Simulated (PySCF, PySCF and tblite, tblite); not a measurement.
# C₇H₁₄Cl₂: conformers and averaged spectra, part 3 of 4

PySCF and tblite. Atoms count from 0. Earlier steps stand in the parts before.

## (13) Shieldings, conformer 5: WP04/pcSseg-1

Job settings and geometry (Å):

```
{"job": {"xc": "WP04", "basis": "pcSseg-1", "kind": "nmr", "pop": false}, "charge": 0, "multiplicity": 1}
C      1.399668     1.449597    -0.918337
C      1.340047     0.022884    -0.390684
C      0.875180    -0.944625    -1.466403
Cl     3.066575    -0.430492    -0.016338
C      0.623450    -0.111459     0.964730
C     -0.913106    -0.097707     1.051992
C     -1.565352    -1.417351     0.663800
C     -1.589447     1.075878     0.363072
Cl    -1.245269     0.103880     2.834089
H      1.739886     2.132264    -0.143641
H      2.096867     1.505054    -1.751643
H      0.425384     1.774622    -1.269567
H      0.837379    -1.960807    -1.083542
H     -0.108092    -0.658960    -1.832008
H      1.566592    -0.920730    -2.306061
H      0.997553     0.698014     1.596488
H      0.952884    -1.048019     1.421481
H     -2.614392    -1.408218     0.951969
H     -1.080743    -2.249261     1.168816
H     -1.509914    -1.577141    -0.408418
H     -2.638143     1.115829     0.649907
H     -1.121387     2.014432     0.647163
H     -1.540372     0.959302    -0.716786
```

The log of the run:

```text
coarse grid: 19536 points
cycle   1  E = -1210.9592839695  dE =  5.558e-01  |g| = 8.546e-01  |ddm| = 4.219e+00
cycle   2  E = -1210.9237601009  dE =  3.552e-02  |g| = 9.287e-01  |ddm| = 1.550e+00
cycle   3  E = -1211.1277477075  dE = -2.040e-01  |g| = 7.762e-02  |ddm| = 7.790e-01
cycle   4  E = -1211.1287466558  dE = -9.989e-04  |g| = 3.922e-02  |ddm| = 9.267e-02
cycle   5  E = -1211.1290991547  dE = -3.525e-04  |g| = 1.265e-02  |ddm| = 5.531e-02
cycle   6  E = -1211.1291378439  dE = -3.869e-05  |g| = 2.220e-03  |ddm| = 1.741e-02
cycle   7  E = -1211.1291390490  dE = -1.205e-06  |g| = 3.129e-04  |ddm| = 2.886e-03
final grid: 177160 points
cycle   8  E = -1211.2043585046  dE = -1.888e-04  |g| = 1.207e-02  |ddm| = 7.453e-02
cycle   9  E = -1211.2043307390  dE =  2.777e-05  |g| = 1.581e-02  |ddm| = 2.317e-02
cycle  10  E = -1211.2043933121  dE = -6.257e-05  |g| = 2.713e-03  |ddm| = 1.639e-02
cycle  11  E = -1211.2043950611  dE = -1.749e-06  |g| = 6.056e-04  |ddm| = 3.658e-03
cycle  12  E = -1211.2043951424  dE = -8.125e-08  |g| = 1.393e-04  |ddm| = 5.357e-04
cycle  13  E = -1211.2043951471  dE = -4.682e-09  |g| = 3.756e-05  |ddm| = 2.130e-04
cycle  14  E = -1211.2043951474  dE = -3.454e-10  |g| = 7.667e-06  |ddm| = 5.376e-05
converged SCF energy = -1211.2043951474

GIAO shielding tensors (ppm)
atom      isotropic    diamagn.    paramagn.     s11        s22        s33       span
  0 C      139.390     248.539    -109.148    123.808    126.297    168.066     44.258
  1 C       94.301     245.446    -151.145     69.803     73.765    139.335     69.532
  2 C      141.786     249.567    -107.781    125.708    134.695    164.953     39.245
  3 Cl     594.193    1151.551    -557.358    302.276    432.041   1048.262    745.986
  4 C      111.096     248.984    -137.888     83.222    106.599    143.468     60.246
  5 C       94.275     245.440    -151.165     69.772     73.744    139.308     69.536
  6 C      139.383     248.534    -109.151    123.817    126.282    168.051     44.234
  7 C      141.787     249.562    -107.775    125.742    134.672    164.947     39.205
  8 Cl     594.095    1151.550    -557.455    302.323    431.681   1048.280    745.956
  9 H       30.325      31.055      -0.730     27.650     28.234     35.092      7.441
 10 H       30.262      29.805       0.457     26.510     28.521     35.754      9.243
 11 H       30.467      33.085      -2.618     25.938     30.560     34.903      8.965
 12 H       30.310      31.918      -1.609     27.118     29.207     34.604      7.485
 13 H       30.762      33.814      -3.052     26.590     30.334     35.362      8.773
 14 H       30.223      30.087       0.136     26.418     28.706     35.545      9.128
 15 H       29.224      32.940      -3.716     24.012     30.031     33.630      9.618
 16 H       29.225      32.943      -3.718     24.013     30.031     33.629      9.616
 17 H       30.264      29.808       0.455     26.518     28.518     35.754      9.236
 18 H       30.325      31.053      -0.728     27.654     28.227     35.095      7.441
 19 H       30.466      33.088      -2.622     25.932     30.564     34.901      8.969
 20 H       30.225      30.087       0.138     26.421     28.706     35.547      9.125
 21 H       30.309      31.912      -1.602     27.119     29.203     34.605      7.486
 22 H       30.762      33.814      -3.052     26.588     30.335     35.362      8.774
```

Run time: 36 s. Hardware: 1 thread of Intel Xeon 6975P-C, shared host; peak memory 1.4 GiB.

Key values: HOMO -9.25 eV, LUMO -2.01 eV; dipole 3.22 D.

## (14) Single-point energy, conformer 5: PBE0/def2-SVP

Changed since step 13:

```diff
@@ -1,2 +1,2 @@
-{"job": {"xc": "WP04", "basis": "pcSseg-1", "kind": "nmr", "pop": false}, "charge": 0, "multiplicity": 1}
+{"job": {"xc": "PBE0", "basis": "def2-SVP", "kind": "sp"}, "charge": 0, "multiplicity": 1}
 C      1.399668     1.449597    -0.918337
```

The log of the run:

```text
coarse grid: 19536 points
cycle   1  E = -1194.2605965435  dE =  7.145e-01  |g| = 5.037e-01  |ddm| = 4.705e+00
cycle   2  E = -1194.2549012501  dE =  5.695e-03  |g| = 5.556e-01  |ddm| = 1.298e+00
cycle   3  E = -1194.3279193818  dE = -7.302e-02  |g| = 8.098e-02  |ddm| = 6.845e-01
cycle   4  E = -1194.3293952076  dE = -1.476e-03  |g| = 3.009e-02  |ddm| = 1.326e-01
cycle   5  E = -1194.3296238788  dE = -2.287e-04  |g| = 6.334e-03  |ddm| = 5.146e-02
cycle   6  E = -1194.3296348830  dE = -1.100e-05  |g| = 6.475e-04  |ddm| = 1.247e-02
cycle   7  E = -1194.3296349821  dE = -9.913e-08  |g| = 1.779e-04  |ddm| = 1.398e-03
final grid: 177160 points
cycle   8  E = -1194.4652078945  dE = -1.063e-04  |g| = 1.018e-02  |ddm| = 6.906e-02
cycle   9  E = -1194.4651990764  dE =  8.818e-06  |g| = 1.177e-02  |ddm| = 2.442e-02
cycle  10  E = -1194.4652346037  dE = -3.553e-05  |g| = 1.947e-03  |ddm| = 1.495e-02
cycle  11  E = -1194.4652355670  dE = -9.633e-07  |g| = 2.991e-04  |ddm| = 3.354e-03
cycle  12  E = -1194.4652355869  dE = -1.990e-08  |g| = 9.245e-05  |ddm| = 3.922e-04
cycle  13  E = -1194.4652355891  dE = -2.111e-09  |g| = 2.153e-05  |ddm| = 1.597e-04
cycle  14  E = -1194.4652355892  dE = -1.196e-10  |g| = 4.216e-06  |ddm| = 3.816e-05
converged SCF energy = -1194.4652355892
```

It took 14 s on 1 thread of Intel Xeon 6975P-C, shared host; peak memory 0.98 GiB.

Key values: HOMO -7.98 eV, LUMO 0.42 eV; dipole 2.82 D.

## (15) The ensemble: properties at WP04/pcSseg-1

Job settings and geometry (Å):

```
{"job": {"study": "conf", "smiles": "CC(C)(Cl)CC(C)(C)Cl", "search": {"seed": 4923, "n_embed": 90, "ff_keep": 18, "window": 4.0, "nmax": 7, "temps": [298.15, 350, 450, 600, 800], "t_ref": 298.15, "order": 0.001, "w0": 100.0}, "level": {"nmr": {"xc": "WP04", "basis": "pcSseg-1"}, "sp": {"xc": "PBE0", "basis": "def2-SVP"}}, "kind": "conf"}, "charge": 0, "multiplicity": 1}
C     -1.667138     0.109065    -1.315745
C     -1.246357    -0.486660     0.017135
C     -2.415013    -0.449036     0.999630
Cl    -0.879851    -2.240753    -0.248578
C     -0.033566     0.182360     0.678377
C      1.250618     0.462797    -0.114120
C      1.776947    -0.707027    -0.928452
C      2.323432     0.948140     0.858702
Cl     0.953093     1.842300    -1.250258
H     -1.870620     1.170292    -1.191925
H     -0.896925    -0.006706    -2.071588
H     -2.571396    -0.381402    -1.670178
H     -2.133278    -0.887363     1.954219
H     -2.726595     0.580198     1.165112
H     -3.260099    -1.005901     0.602479
H      0.252881    -0.440588     1.530342
H     -0.381019     1.139656     1.076885
H      1.082240    -1.002082    -1.708398
H      1.942173    -1.560210    -0.274438
H      2.721707    -0.436422    -1.395514
H      3.214487     1.254384     0.316019
H      1.965851     1.796182     1.438221
H      2.593673     0.145761     1.542150
```

The log of the run:

```text
conformer  sym    E(xTB)   E(DFT)   G(298.15 K)  weight  dipole/D
    1     C2      0.000    0.000    0.000   0.7928    1.532
    2     C1      1.326    1.841    1.344   0.0820    1.777
    3     C1      1.281    1.576    1.132   0.1173    2.482
    4     C1      2.408    3.710    3.289   0.0031    3.384
    5     C2      2.402    3.057    3.015   0.0049    2.818

mean shielding (ppm) by class
class atoms        298.15 K      350 K      450 K      600 K      800 K
  0 C  0,2,6        139.133    139.175    139.243    139.313    139.367
  1 C  1,5           95.866      95.81     95.733      95.68     95.665
  2 Cl 3,8          662.844    660.718    657.353    654.095    651.753
  3 C  4            114.476    114.407    114.311    114.241    114.214
  4 H  9,10,11       30.283     30.285     30.289     30.294     30.299
  5 H  15,16         29.818     29.795      29.76     29.727     29.705
```

The search (ETKDG and KDG, MMFF94s, GFN2-xTB) embedded 90 structures, kept 5 distinct ones after the force field and 5 after xTB; 5 were carried on (window 4.0 kcal/mol at the search's own energies). Energies: PBE0/def2-SVP with D3(BJ).

The conformers at 298 K:

```
no.  group  mirror pair  ΔE xTB  ΔE DFT    ΔG  weight (%)  μ (D)  Cl3–C1–C4–C5 (°)  C1–C4–C5–Cl8 (°)     A, B, C (GHz)
  1     C2          yes    0.00    0.00  0.00        79.3   1.53                73                73  1.70, 0.78, 0.71
  2     C1          yes    1.33    1.84  1.34         8.2   1.78                38               162  1.82, 0.71, 0.66
  3     C1          yes    1.28    1.58  1.13        11.7   2.48               -73               170  1.78, 0.69, 0.66
  4     C1          yes    2.41    3.71  3.29         0.3   3.38                78               -38  1.63, 0.86, 0.76
  5     C2          yes    2.40    3.06  3.02         0.5   2.82              -167              -167  1.84, 0.64, 0.60
```

Energies in kcal/mol. ΔG holds xTB vibrations and rotation, symmetry numbers and mirror pairs.

Weights (%) by temperature:

```
no.  298 K  350 K  450 K  600 K  800 K
  1   79.3   71.0   57.9   45.0   35.4
  3   11.7   15.7   21.2   25.6   27.8
  2    8.2   11.7   17.0   21.8   24.8
  5    0.5    1.0    2.1    3.8    5.6
  4    0.3    0.7    1.8    3.9    6.4
```

How the weights hang on the way they are made:

```
                                  scheme    1   3   2   5   4  mean μ (D)
                         DFT free energy   79  12   8   0   0        1.68
            DFT energy, symmetry counted   81  11   7   0   0        1.67
                        DFT energy alone   89   6   4   1   0        1.61
            xTB energy, symmetry counted   67  15  14   1   2        1.77
                         xTB free energy   65  16  16   1   2        1.78
                   lowest conformer only  100   0   0   0   0        1.53
                           equal weights   20  20  20  20  20        2.40
conformers found from three starts alone  100   0   0   0   0        1.53
```

Shifts against references run at the same level (13C TMS 175.1, 1H TMS 32.00 ppm of shielding), by class of atoms, at 298 K:

```
                  atoms                                environment    no. 1    no. 3    no. 2  average
                 C1, C5  fully substituted sp3 carbon bonded to Cl     79.1     80.1     79.5     79.2
                     C4                                    sp3 CH2     60.4     62.5     59.9     60.6
         C0, C2, C6, C7                              methyl carbon     36.1     35.4     35.8     36.0
               H15, H16                     hydrogen on an sp3 CH2     2.12     2.45     2.33     2.18
H9, H10, H11 and 9 more                hydrogen on a methyl carbon     1.72     1.66     1.75     1.71
               Cl3, Cl8                       chlorine bonded to C  668 (σ)  632 (σ)  658 (σ)  663 (σ)
```

Effective distances for nuclear Overhauser effects, ⟨r⁻⁶⟩^(−1/6) over all pairs of two classes (Å): H9···H15 2.97.

## (16) Shieldings, conformer 1: LC-wPBE/pcSseg-1 in methanol

Job settings and geometry (Å):

```
{"job": {"xc": "LC-wPBE", "basis": "pcSseg-1", "solvent": "methanol", "kind": "nmr", "pop": false}, "charge": 0, "multiplicity": 1}
C     -1.667138     0.109065    -1.315745
C     -1.246357    -0.486660     0.017135
C     -2.415013    -0.449036     0.999630
Cl    -0.879851    -2.240753    -0.248578
C     -0.033566     0.182360     0.678377
C      1.250618     0.462797    -0.114120
C      1.776947    -0.707027    -0.928452
C      2.323432     0.948140     0.858702
Cl     0.953093     1.842300    -1.250258
H     -1.870620     1.170292    -1.191925
H     -0.896925    -0.006706    -2.071588
H     -2.571396    -0.381402    -1.670178
H     -2.133278    -0.887363     1.954219
H     -2.726595     0.580198     1.165112
H     -3.260099    -1.005901     0.602479
H      0.252881    -0.440588     1.530342
H     -0.381019     1.139656     1.076885
H      1.082240    -1.002082    -1.708398
H      1.942173    -1.560210    -0.274438
H      2.721707    -0.436422    -1.395514
H      3.214487     1.254384     0.316019
H      1.965851     1.796182     1.438221
H      2.593673     0.145761     1.542150
```

The log of the run:

```text
coarse grid: 19536 points
cycle   1  E = -1194.9549304754  dE =  1.400e+00  |g| = 5.215e-01  |ddm| = 4.006e+00
cycle   2  E = -1194.9959588685  dE = -4.103e-02  |g| = 4.387e-01  |ddm| = 8.786e-01
cycle   3  E = -1195.0365505082  dE = -4.059e-02  |g| = 4.271e-02  |ddm| = 4.025e-01
cycle   4  E = -1195.0372891824  dE = -7.387e-04  |g| = 1.715e-02  |ddm| = 9.547e-02
cycle   5  E = -1195.0373813098  dE = -9.213e-05  |g| = 4.517e-03  |ddm| = 3.403e-02
cycle   6  E = -1195.0373895024  dE = -8.193e-06  |g| = 1.228e-03  |ddm| = 1.140e-02
final grid: 177160 points
cycle   7  E = -1195.1192481582  dE = -1.075e-04  |g| = 6.723e-03  |ddm| = 3.730e-02
cycle   8  E = -1195.1192534101  dE = -5.252e-06  |g| = 4.268e-03  |ddm| = 1.122e-02
cycle   9  E = -1195.1192580435  dE = -4.633e-06  |g| = 6.975e-04  |ddm| = 3.823e-03
cycle  10  E = -1195.1192578305  dE =  2.130e-07  |g| = 2.373e-04  |ddm| = 1.102e-03
cycle  11  E = -1195.1192578551  dE = -2.461e-08  |g| = 6.149e-05  |ddm| = 3.564e-04
cycle  12  E = -1195.1192578564  dE = -1.298e-09  |g| = 1.389e-05  |ddm| = 1.125e-04
cycle  13  E = -1195.1192578565  dE = -1.260e-10  |g| = 3.561e-06  |ddm| = 5.004e-05
converged SCF energy = -1195.1192578565

GIAO shielding tensors (ppm)
atom      isotropic    diamagn.    paramagn.     s11        s22        s33       span
  0 C      158.196     246.567     -88.371    144.297    153.200    177.090     32.794
  1 C      121.436     242.006    -120.570     99.345    103.917    161.047     61.702
  2 C      152.877     246.030     -93.153    129.320    141.184    188.127     58.807
  3 Cl     724.450    1149.402    -424.952    530.978    616.137   1026.235    495.257
  4 C      132.947     248.879    -115.932    122.203    125.435    151.203     28.999
  5 C      121.393     242.007    -120.614     99.276    103.884    161.019     61.743
  6 C      158.196     246.578     -88.382    144.297    153.198    177.093     32.796
  7 C      152.850     246.045     -93.195    129.284    141.162    188.104     58.819
  8 Cl     724.394    1149.401    -425.007    530.919    616.002   1026.259    495.340
  9 H       30.113      30.393      -0.280     25.210     29.142     35.986     10.776
 10 H       29.442      30.221      -0.779     24.978     30.177     33.170      8.192
 11 H       30.046      30.233      -0.187     25.907     28.149     36.084     10.176
 12 H       29.983      29.803       0.180     26.195     27.638     36.115      9.920
 13 H       30.260      29.526       0.733     25.786     27.775     37.218     11.432
 14 H       30.084      30.005       0.079     26.054     27.703     36.494     10.439
 15 H       29.526      33.271      -3.744     24.447     31.580     32.552      8.105
 16 H       29.526      33.273      -3.746     24.446     31.580     32.553      8.107
 17 H       29.440      30.222      -0.782     24.975     30.176     33.168      8.194
 18 H       30.114      30.396      -0.283     25.212     29.143     35.987     10.775
 19 H       30.044      30.234      -0.190     25.905     28.146     36.082     10.177
 20 H       30.078      30.003       0.075     26.048     27.699     36.487     10.438
 21 H       29.981      29.804       0.177     26.194     27.638     36.111      9.917
 22 H       30.257      29.526       0.731     25.785     27.773     37.214     11.430
```

Run time: 45 s. Hardware: 1 thread of Intel Xeon 6975P-C, shared host; peak memory 1.3 GiB.

In short: HOMO -10.87 eV, LUMO 3.25 eV; dipole 2.40 D.

## (17) Single-point energy, conformer 1: B97-D/6-31+G* in methanol

Changed since step 16:

```diff
@@ -1,2 +1,2 @@
-{"job": {"xc": "LC-wPBE", "basis": "pcSseg-1", "solvent": "methanol", "kind": "nmr", "pop": false}, "charge": 0, "multiplicity": 1}
+{"job": {"xc": "B97-D", "basis": "6-31+G*", "solvent": "methanol", "kind": "sp"}, "charge": 0, "multiplicity": 1}
 C     -1.667138     0.109065    -1.315745
```

The log of the run:

```text
coarse grid: 19536 points
cycle   1  E = -1195.3738582457  dE =  5.241e-01  |g| = 6.662e-01  |ddm| = 6.572e+00
cycle   2  E = -1195.2945920215  dE =  7.927e-02  |g| = 8.606e-01  |ddm| = 5.003e+00
cycle   3  E = -1195.4951548035  dE = -2.006e-01  |g| = 4.470e-02  |ddm| = 3.402e+00
cycle   4  E = -1195.4955852181  dE = -4.304e-04  |g| = 1.948e-02  |ddm| = 3.028e-01
cycle   5  E = -1195.4956897634  dE = -1.045e-04  |g| = 6.867e-03  |ddm| = 1.009e-01
cycle   6  E = -1195.4957011374  dE = -1.137e-05  |g| = 2.402e-03  |ddm| = 2.879e-02
cycle   7  E = -1195.4957026358  dE = -1.498e-06  |g| = 3.467e-04  |ddm| = 1.314e-02
final grid: 177160 points
cycle   8  E = -1195.3772134768  dE = -9.709e-05  |g| = 1.059e-02  |ddm| = 5.973e-01
cycle   9  E = -1195.3771711240  dE =  4.235e-05  |g| = 1.615e-02  |ddm| = 9.367e-02
cycle  10  E = -1195.3772444500  dE = -7.333e-05  |g| = 2.366e-03  |ddm| = 6.558e-02
cycle  11  E = -1195.3772459600  dE = -1.510e-06  |g| = 2.117e-04  |ddm| = 1.281e-02
cycle  12  E = -1195.3772459717  dE = -1.169e-08  |g| = 7.092e-05  |ddm| = 1.339e-03
cycle  13  E = -1195.3772459729  dE = -1.229e-09  |g| = 1.571e-05  |ddm| = 3.146e-04
cycle  14  E = -1195.3772459730  dE = -6.548e-11  |g| = 2.657e-06  |ddm| = 6.762e-05
converged SCF energy = -1195.3772459730
```

Wall time 13 s (1 thread of Intel Xeon 6975P-C, shared host); peak memory 1 GiB.

In short: HOMO -6.67 eV, LUMO -0.38 eV; dipole 2.40 D.

## (18) Shieldings, conformer 2: LC-wPBE/pcSseg-1 in methanol

Job settings and geometry (Å):

```
{"job": {"xc": "LC-wPBE", "basis": "pcSseg-1", "solvent": "methanol", "kind": "nmr", "pop": false}, "charge": 0, "multiplicity": 1}
C      1.575765    -1.043455     0.995893
C      1.183686    -0.124425    -0.155408
C      2.390486     0.707295    -0.583172
Cl     0.777431    -1.181890    -1.560820
C      0.029921     0.831853     0.201674
C     -1.437356     0.375981     0.122961
C     -1.726457    -0.975540     0.752014
C     -2.013244     0.471034    -1.281943
Cl    -2.345300     1.608265     1.116163
H      0.764492    -1.705369     1.278108
H      2.428671    -1.655000     0.708930
H      1.857051    -0.446056     1.860763
H      2.671153     1.386013     0.219613
H      3.238113     0.063348    -0.806145
H      2.161861     1.292482    -1.470910
H      0.112756     1.716818    -0.433557
H      0.224069     1.152954     1.228127
H     -2.798989    -1.157506     0.754985
H     -1.372839    -1.008728     1.779617
H     -1.249329    -1.761874     0.172483
H     -1.871687     1.470210    -1.687984
H     -1.525819    -0.244947    -1.937016
H     -3.079187     0.255521    -1.264293
```

The log of the run:

```text
coarse grid: 19536 points
cycle   1  E = -1194.9503339454  dE =  1.393e+00  |g| = 5.270e-01  |ddm| = 4.007e+00
cycle   2  E = -1194.9907616561  dE = -4.043e-02  |g| = 4.498e-01  |ddm| = 8.991e-01
cycle   3  E = -1195.0336379321  dE = -4.288e-02  |g| = 4.266e-02  |ddm| = 4.135e-01
cycle   4  E = -1195.0343887669  dE = -7.508e-04  |g| = 1.716e-02  |ddm| = 9.681e-02
cycle   5  E = -1195.0344832347  dE = -9.447e-05  |g| = 4.486e-03  |ddm| = 3.462e-02
cycle   6  E = -1195.0344918276  dE = -8.593e-06  |g| = 1.276e-03  |ddm| = 1.165e-02
final grid: 177160 points
cycle   7  E = -1195.1159666351  dE = -1.090e-04  |g| = 6.891e-03  |ddm| = 3.717e-02
cycle   8  E = -1195.1159716595  dE = -5.024e-06  |g| = 4.540e-03  |ddm| = 1.142e-02
cycle   9  E = -1195.1159769500  dE = -5.291e-06  |g| = 7.171e-04  |ddm| = 4.124e-03
cycle  10  E = -1195.1159770737  dE = -1.237e-07  |g| = 2.456e-04  |ddm| = 1.074e-03
cycle  11  E = -1195.1159770905  dE = -1.675e-08  |g| = 6.212e-05  |ddm| = 3.787e-04
cycle  12  E = -1195.1159770919  dE = -1.474e-09  |g| = 1.523e-05  |ddm| = 1.224e-04
cycle  13  E = -1195.1159770921  dE = -1.558e-10  |g| = 3.793e-06  |ddm| = 5.691e-05
converged SCF energy = -1195.1159770921

GIAO shielding tensors (ppm)
atom      isotropic    diamagn.    paramagn.     s11        s22        s33       span
  0 C      156.017     246.914     -90.898    131.001    150.619    186.429     55.428
  1 C      124.115     242.329    -118.214    102.900    108.238    161.206     58.306
  2 C      152.402     246.287     -93.885    132.106    138.510    186.590     54.484
  3 Cl     765.110    1149.738    -384.628    605.579    668.824   1020.926    415.347
  4 C      133.646     247.540    -113.894    109.425    130.476    161.036     51.611
  5 C      117.737     241.552    -123.816     93.229     94.241    165.740     72.510
  6 C      159.261     246.738     -87.477    143.963    152.707    181.113     37.150
  7 C      155.496     245.596     -90.099    140.583    141.751    184.155     43.572
  8 Cl     663.928    1148.233    -484.305    416.965    524.288   1050.531    633.566
  9 H       29.529      30.616      -1.088     24.471     30.504     33.611      9.140
 10 H       30.165      30.468      -0.303     26.119     27.824     36.551     10.432
 11 H       30.393      30.434      -0.041     26.548     27.361     37.270     10.722
 12 H       30.147      29.582       0.565     25.975     27.461     37.005     11.030
 13 H       30.118      30.015       0.103     26.096     27.595     36.663     10.567
 14 H       30.087      30.045       0.043     26.072     28.187     36.003      9.930
 15 H       29.324      33.003      -3.680     24.029     31.402     32.540      8.511
 16 H       29.366      32.522      -3.157     23.572     31.492     33.034      9.461
 17 H       29.988      30.031      -0.043     25.803     28.071     36.090     10.287
 18 H       29.874      30.222      -0.348     26.277     28.276     35.071      8.794
 19 H       29.570      30.432      -0.861     24.021     30.420     34.270     10.248
 20 H       30.195      29.957       0.238     27.255     27.341     35.988      8.733
 21 H       28.947      30.026      -1.079     22.288     30.541     34.013     11.725
 22 H       30.135      29.832       0.303     26.120     27.831     36.454     10.334
```

Run time: 44 s. Hardware: 1 thread of Intel Xeon 6975P-C, shared host; peak memory 1.5 GiB.

In short: HOMO -11.06 eV, LUMO 2.94 eV; dipole 2.40 D.

[end of part 3 of 4]
